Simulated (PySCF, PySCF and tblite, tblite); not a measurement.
# C2H7BClNO: a path driven as rotation about a bond, and NMR exchange, part 2 of 2

PySCF and tblite. Atoms count from 0.

### Step 8. Shieldings, saddle of leg 1: BHandHLYP/pcSseg-1

What the job is given:

```
{"job": {"kind": "nmr", "xc": "BHandHLYP", "basis": "pcSseg-1", "pop": false}, "charge": 0, "multiplicity": 1}
C     -1.598797    -0.658110     0.145225
N     -1.128105     0.709562     0.059340
B      0.109358     1.131061    -0.442181
Cl     0.396798     2.905961    -0.563950
O      1.090691     0.277323    -0.856778
C      1.857605    -0.504855     0.028483
H     -2.589785    -0.772441    -0.326624
H     -1.681123    -1.012721     1.188949
H     -0.901197    -1.319939    -0.386005
H     -1.789023     1.416700     0.361571
H      1.231590    -1.044991     0.762227
H      2.422464    -1.246557    -0.555866
H      2.579525     0.119008     0.585608
```

Log:

```text
coarse grid: 11376 points
cycle   1  E = -695.2871756242  dE =  7.247e-01  |g| = 5.953e-01  |ddm| = 2.923e+00
cycle   2  E = -695.2918269827  dE = -4.651e-03  |g| = 6.228e-01  |ddm| = 7.638e-01
cycle   3  E = -695.3576691030  dE = -6.584e-02  |g| = 6.296e-02  |ddm| = 4.092e-01
cycle   4  E = -695.3582963173  dE = -6.272e-04  |g| = 2.898e-02  |ddm| = 6.256e-02
cycle   5  E = -695.3584634099  dE = -1.671e-04  |g| = 5.629e-03  |ddm| = 2.370e-02
cycle   6  E = -695.3584694969  dE = -6.087e-06  |g| = 2.082e-03  |ddm| = 4.975e-03
final grid: 105176 points
cycle   7  E = -695.3892855624  dE = -1.373e-05  |g| = 4.867e-03  |ddm| = 1.036e-02
cycle   8  E = -695.3892852724  dE =  2.900e-07  |g| = 5.104e-03  |ddm| = 6.428e-03
cycle   9  E = -695.3892907618  dE = -5.489e-06  |g| = 3.793e-04  |ddm| = 3.212e-03
cycle  10  E = -695.3892907897  dE = -2.797e-08  |g| = 1.254e-04  |ddm| = 3.176e-04
cycle  11  E = -695.3892907931  dE = -3.360e-09  |g| = 3.418e-05  |ddm| = 1.100e-04
cycle  12  E = -695.3892907933  dE = -2.054e-10  |g| = 9.834e-06  |ddm| = 2.428e-05
converged SCF energy = -695.3892907933

GIAO shielding tensors (ppm)
atom      isotropic    diamagn.    paramagn.     s11        s22        s33       span
  0 C      154.448     243.391     -88.943    132.227    147.697    183.420     51.193
  1 N      175.035     322.132    -147.097    105.130    193.403    226.572    121.442
  2 B       73.701     194.717    -121.017     51.348     82.950     86.804     35.457
  3 Cl     884.137    1148.848    -264.711    741.426    869.924   1041.060    299.634
  4 O      291.139     395.702    -104.564    235.451    272.914    365.051    129.600
  5 C      131.110     242.145    -111.035    105.034    107.126    181.169     76.134
  6 H       28.900      27.798       1.102     23.830     26.770     36.100     12.270
  7 H       28.836      29.017      -0.181     24.203     26.572     35.733     11.529
  8 H       28.454      30.563      -2.109     24.184     28.685     32.493      8.309
  9 H       28.727      31.580      -2.853     20.404     30.587     35.190     14.787
 10 H       27.938      30.683      -2.745     23.313     27.172     33.328     10.014
 11 H       27.637      27.834      -0.197     23.888     25.098     33.925     10.037
 12 H       27.787      28.088      -0.300     23.333     25.875     34.153     10.821
```

It took 21 s on 1 thread of Intel Xeon Platinum 8488C, shared host; peak memory 0.72 GiB.

This run: HOMO -8.83 eV, LUMO 1.74 eV; dipole 3.68 D.

Orbitals, density, ELF and potential are computed afterwards from the orbital file.

Frontier orbitals at BHandHLYP/pcSseg-1, with the share of their density that lies nearest to each atom:

```csv
orbital,energy (eV),lies on
HOMO,-8.83,N1 49 %; Cl3 17 %; H7 7 %
LUMO,1.74,"H7, H10 about 15 % each; B2 12 %; H12 12 %"
```

ELF in a plane through or near 5 of the atoms.

Values, 10 rows by 14 columns:
```
0.00 0.00 0.00 0.00 0.00 0.00 0.00 0.00 0.00 0.00 0.00 0.00 0.00 0.00
0.00 0.00 0.00 0.00 0.00 0.00 0.00 0.00 0.00 0.00 0.00 0.00 0.00 0.00
0.00 0.00 0.00 0.00 0.00 0.00 0.00 0.00 0.00 0.00 0.00 0.00 0.00 0.00
0.00 0.00 0.02 0.54 0.12 0.26 0.06 0.15 0.48 0.10 0.05 0.03 0.00 0.00
0.00 0.00 0.10 0.85 0.55 0.74 0.17 0.18 0.80 0.31 0.91 0.91 0.08 0.00
0.00 0.00 0.11 0.65 0.44 0.69 0.59 0.33 0.57 0.69 0.07 0.04 0.00 0.00
0.00 0.00 0.00 0.00 0.04 0.19 0.26 0.12 0.54 0.86 0.75 0.01 0.00 0.00
0.00 0.00 0.00 0.01 0.44 0.84 0.28 0.45 0.61 0.01 0.00 0.00 0.00 0.00
0.00 0.00 0.00 0.00 0.29 0.72 0.82 0.86 0.69 0.10 0.00 0.00 0.00 0.00
0.00 0.00 0.00 0.00 0.00 0.02 0.06 0.07 0.02 0.00 0.00 0.00 0.00 0.00
```
The map spans 10.3 Å across and 11.1 Å up, centred on the molecule. Atoms in the plane (x, y in Å): C0 (1.6, 0.7), N1 (1.2, -0.7), B2 (-0.1, -1.2), Cl3 (-0.3, -3.0), C5 (-1.9, 0.5).

On the surface of density 0.002 e/bohr³ the electrostatic potential runs from -1.40 V near O4 to 1.55 V near H9.

### Step 9. Shieldings, end: BHandHLYP/pcSseg-1

What the job is given:

```
{"job": {"kind": "nmr", "xc": "BHandHLYP", "basis": "pcSseg-1", "pop": false}, "charge": 0, "multiplicity": 1}
C     -1.472419    -0.697874     0.095781
N     -1.098127     0.678375    -0.161600
B      0.147384     1.314610    -0.324153
Cl     0.083371     3.090120    -0.635746
O      1.399639     0.797746    -0.282973
C      1.793992    -0.532389    -0.062135
H     -2.110823    -1.104160    -0.708651
H     -2.029564    -0.799309     1.044277
H     -0.590480    -1.342260     0.166887
H     -1.895088     1.301713    -0.238318
H      1.470183    -0.902373     0.926485
H      1.406489    -1.213923    -0.839522
H      2.893101    -0.570628    -0.095125
```

Log:

```text
coarse grid: 11376 points
cycle   1  E = -695.2911744576  dE =  7.300e-01  |g| = 5.823e-01  |ddm| = 2.921e+00
cycle   2  E = -695.2965748686  dE = -5.400e-03  |g| = 6.100e-01  |ddm| = 7.170e-01
cycle   3  E = -695.3595426473  dE = -6.297e-02  |g| = 6.745e-02  |ddm| = 3.697e-01
cycle   4  E = -695.3602550518  dE = -7.124e-04  |g| = 3.101e-02  |ddm| = 6.261e-02
cycle   5  E = -695.3604430698  dE = -1.880e-04  |g| = 6.012e-03  |ddm| = 2.326e-02
cycle   6  E = -695.3604501342  dE = -7.064e-06  |g| = 2.130e-03  |ddm| = 5.312e-03
final grid: 105176 points
cycle   7  E = -695.3914012218  dE = -1.613e-05  |g| = 4.826e-03  |ddm| = 1.303e-02
cycle   8  E = -695.3914010586  dE =  1.632e-07  |g| = 4.999e-03  |ddm| = 6.186e-03
cycle   9  E = -695.3914062590  dE = -5.200e-06  |g| = 4.080e-04  |ddm| = 3.089e-03
cycle  10  E = -695.3914062905  dE = -3.148e-08  |g| = 1.369e-04  |ddm| = 3.347e-04
cycle  11  E = -695.3914062943  dE = -3.894e-09  |g| = 4.174e-05  |ddm| = 1.206e-04
cycle  12  E = -695.3914062946  dE = -3.026e-10  |g| = 9.312e-06  |ddm| = 2.688e-05
converged SCF energy = -695.3914062946

GIAO shielding tensors (ppm)
atom      isotropic    diamagn.    paramagn.     s11        s22        s33       span
  0 C      154.170     243.191     -89.020    132.110    146.348    184.054     51.944
  1 N      188.869     321.102    -132.233    146.185    192.002    228.421     82.236
  2 B       77.879     193.697    -115.818     54.523     85.591     93.522     38.999
  3 Cl     892.668    1148.579    -255.911    777.659    840.345   1059.999    282.340
  4 O      259.700     391.684    -131.985    157.866    278.223    343.010    185.144
  5 C      129.608     243.461    -113.852    106.499    108.690    173.636     67.137
  6 H       28.746      28.362       0.384     23.855     26.602     35.780     11.925
  7 H       28.737      28.544       0.193     23.849     26.588     35.774     11.925
  8 H       28.170      31.392      -3.221     23.113     29.408     31.990      8.878
  9 H       29.148      31.281      -2.133     19.668     31.816     35.960     16.292
 10 H       27.571      30.121      -2.550     23.841     25.889     32.983      9.142
 11 H       27.572      29.916      -2.344     23.847     25.872     32.998      9.151
 12 H       27.575      27.389       0.186     23.356     25.708     33.661     10.305
```

Run time: 15 s. Hardware: 1 thread of Intel Xeon Platinum 8488C, shared host; peak memory 0.73 GiB.

This run: HOMO -8.73 eV, LUMO 1.73 eV; dipole 4.39 D.

### Step 10. The path in numbers

What the job is given:

```
{"job": {"smiles": "CNB(Cl)OC", "charge": 0, "mult": 1, "motion": "rotation", "what": "boronate", "atoms": [2, 4], "drives": [{"terms": [["t", [1, 2, 4, 5], 0.5], ["t", [3, 2, 4, 5], 0.5]], "by": 180, "n": 12}], "study": "path", "level": {"kind": "nmr", "xc": "BHandHLYP", "basis": "pcSseg-1"}, "fields": [80, 270, 500], "first": 0, "seed": 713, "refine": {"xc": "B3LYP", "basis": "def2-SVP"}, "kind": "path"}, "charge": 0, "multiplicity": 1}
C     -2.051470    -0.593806    -0.020559
N     -1.293004     0.639195    -0.053115
B      0.096373     0.746598    -0.095995
Cl     0.775251     2.379236    -0.134344
O      0.865577    -0.354670    -0.111481
C      2.274375    -0.371937    -0.144688
H     -2.707494    -0.665566    -0.891228
H     -2.660247    -0.647667     0.885008
H     -1.352636    -1.425363    -0.031114
H     -1.867325     1.467361    -0.045743
H      2.643703    -0.755476     0.809587
H      2.586494    -1.042149    -0.948062
H      2.686017     0.624730    -0.317234
```

Log:

```text
stationary points (kcal/mol above the start)
  n  kind          group   xTB      DFT    lowest mode
  0  minimum      C1       0.00     0.00      45.5
  1  saddle       C1       9.01     6.91    -144.6
  2  minimum      Cs       4.14     5.63      45.7

GFN2-xTB energies: T/K, barrier G, reaction G (kcal/mol), k forward, k back (1/s)
 150.00     8.76     4.31      0.539   2.04e+06
 200.00     8.84     4.34        913   1.01e+08
 250.00     8.93     4.37   8.12e+04   1.08e+09
 298.15     9.03     4.41    1.5e+06   5.08e+09
 350.00     9.14     4.44   1.43e+07   1.69e+10
 400.00     9.26     4.47   7.27e+07   4.05e+10
 500.00     9.51     4.54   7.23e+08    1.4e+11

B3LYP-D3(BJ)/def2-SVP energies: T/K, barrier G, reaction G (kcal/mol), k forward, k back (1/s)
 150.00     6.42     5.62    1.4e+03   4.31e+11
 200.00     6.50     5.65   3.33e+05   9.94e+11
 250.00     6.59     5.68   9.09e+06   1.69e+12
 298.15     6.68     5.72   7.83e+07   2.42e+12
 350.00     6.80     5.75   4.15e+08   3.24e+12
 400.00     6.92     5.79   1.39e+09   4.02e+12
 500.00     7.17     5.85   7.66e+09   5.54e+12

BHandHLYP/pcSseg-1 + D3(BJ) energies: T/K, barrier G, reaction G (kcal/mol), k forward, k back (1/s)
 150.00     6.66     5.79        619   3.43e+11
 200.00     6.74     5.83    1.8e+05   8.37e+11
 250.00     6.83     5.86   5.56e+06   1.47e+12
 298.15     6.93     5.89   5.19e+07   2.16e+12
 350.00     7.04     5.93   2.92e+08   2.94e+12
 400.00     7.16     5.96   1.02e+09   3.69e+12
 500.00     7.41     6.03   5.99e+09   5.17e+12
```

Barriers by level (kcal/mol; entropies in cal/(mol K)). Zero-point and thermal terms come from xTB in every row. ΔG‡ leaves symmetry out; the rate counts one path; effective ΔG‡, where given, is the barrier that would give that rate by Eyring's equation alone:

```csv
level,ΔE‡,with zero-point,ΔH‡,ΔS‡,ΔG‡ (298 K),ΔE of reaction,k at 298 K (1/s),effective ΔG‡
GFN2-xTB,9.01,8.60,8.16,-2.9,9.03,4.14,1.5e+06,9.03
B3LYP-D3(BJ)/def2-SVP,6.67,6.26,5.82,-2.9,6.68,5.45,7.8e+07,6.68
BHandHLYP/pcSseg-1 + D3(BJ),6.91,6.50,6.06,-2.9,6.93,5.63,5.2e+07,6.93
```

Sites that the driver pairs across this motion, and where their lines would merge (no couplings; faster rotations or exchange between molecules can average them sooner):

```csv
nucleus,sites: shielding (ppm),proton frequency (MHz),spread (Hz),coalescence (K),lines at 298 K
¹⁷O,O4: 255.4; O4 (end): 259.7,500,293,not given,–
¹³C,C0: 155.4; C0 (end): 154.2,500,152,not given,–
¹³C,C5: 130.3; C5 (end): 129.6,500,92,not given,–
¹⁵N,N1: 187.2; N1 (end): 188.9,500,86,not given,–
¹H,"H6, H7, H8: 28.71; H6, H7, H8 (end): 28.55",500,78,not given,–
¹¹B,B2: 77.5; B2 (end): 77.9,500,58,not given,–
¹H,H9: 29.26; H9 (end): 29.15,500,56,not given,–
¹H,"H10, H11, H12: 27.66; H10, H11, H12 (end): 27.57",500,45,not given,–
```

A dash: the driver gave no coalescence for this row (it judged the minor form too scarce).

Rows that set an atom against itself at the end compare its shielding in the two forms.

Lines of quadrupolar nuclei are broad, so their coalescence could hardly be seen.

### Step 11. Results

This closing draws on all 2 parts.

| quantity | value |
| --- | --- |
| barrier (BHandHLYP/pcSseg-1 + D3(BJ)) | ΔE‡ 6.9, ΔG‡(298 K) 6.9 kcal/mol |
| barrier (GFN2-xTB) | ΔE‡ 9.0 kcal/mol |
| rate at 298 K | 5.2e+07 s⁻¹ |
| end of the path | 5.6 kcal/mol from the start |

DFT puts the top 6.9 kcal/mol above the start (xTB: 9.0); the rate from the DFT barrier is 5.2e+07 s⁻¹ at 298 K. An error of 1.4 kcal/mol changes that rate tenfold.
